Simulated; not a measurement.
# Yb2Tl: the cost of one run

Program: an electronic-structure code. Level of theory: DFT PBE, scalar-relativistic, plane waves, PAW. These are calculated values, not measurements.

3 further runs of the same task are left out: 1 that didn't finish, 2 set aside as unsound or not needed.

### 1 The structure to begin with

The structure is cubic, space group Fm-3m (No. 225). Conventional cell: a = 7.510 Å, b = 7.510 Å, c = 7.510 Å, α = 90.00°, β = 90.00°, γ = 90.00°. Yb (site symmetry -43m) is surrounded by 4 Tl at 3.25 Å. Tl (site symmetry m-3m) is surrounded by 8 Yb at 3.25 Å.

Coordinates:

```cif
data_structure
_symmetry_space_group_name_H-M 'P 1'
_symmetry_Int_Tables_number 1
_cell_length_a 5.3105
_cell_length_b 5.3105
_cell_length_c 5.3105
_cell_angle_alpha 60.000
_cell_angle_beta 60.000
_cell_angle_gamma 60.000
_cell_volume 105.90
loop_
_atom_site_label
_atom_site_type_symbol
_atom_site_fract_x
_atom_site_fract_y
_atom_site_fract_z
_atom_site_occupancy
Yb1 Yb 0.25000 0.25000 0.25000 1
Yb2 Yb 0.75000 0.75000 0.75000 1
Tl1 Tl 0.00000 0.00000 0.00000 1
```

It is the end of an earlier relaxation with the same method, from a database cell with other species swapped in; it is a trial structure. At a tolerance of 0.05 Å it has space group Fm-3m (No. 225); it has 35.30 Å³/atom, an uncorrected energy of -0.13 eV/atom over the elements and, on its mesh, gap none (metal).

### 2 Volume × 0.97

input.yaml reads:

```yaml
crystal:
  lattice:
    - [0.0, 3.7171310474, 3.7171310474]
    - [3.7171310474, 0.0, 3.7171310474]
    - [3.7171310474, 3.7171310474, 0.0]
  atoms:
    - { symbol: Yb, position: [0.25, 0.25, 0.25] }
    - { symbol: Yb, position: [0.75, 0.75, 0.75] }
    - { symbol: Tl, position: [0.0, 0.0, 0.0] }
basis:
  ecutwfc: 420
kpoints:
  mp_grid: { grid: [10, 10, 10] }
hamiltonian:
  xc: pbe
scf:
  occupations: { method: gaussian, width: 0.1 }
output:
  forces: true
  stress: true
  eigenvalues: true
  write_density: true
  write_potential: true
  elf: true
  volumetric_format: npy
```

Launch:

```
> dft run input.yaml --threads 1 --pin off --max-ram 2048MiB --backend cpu --events-out ev --progress --plain --runs-dir out
```

Q: Estimate wall time and peak memory on 1 thread of Arm Neoverse V2, shared host.

About 16 s, with a peak of 0.43 GiB.
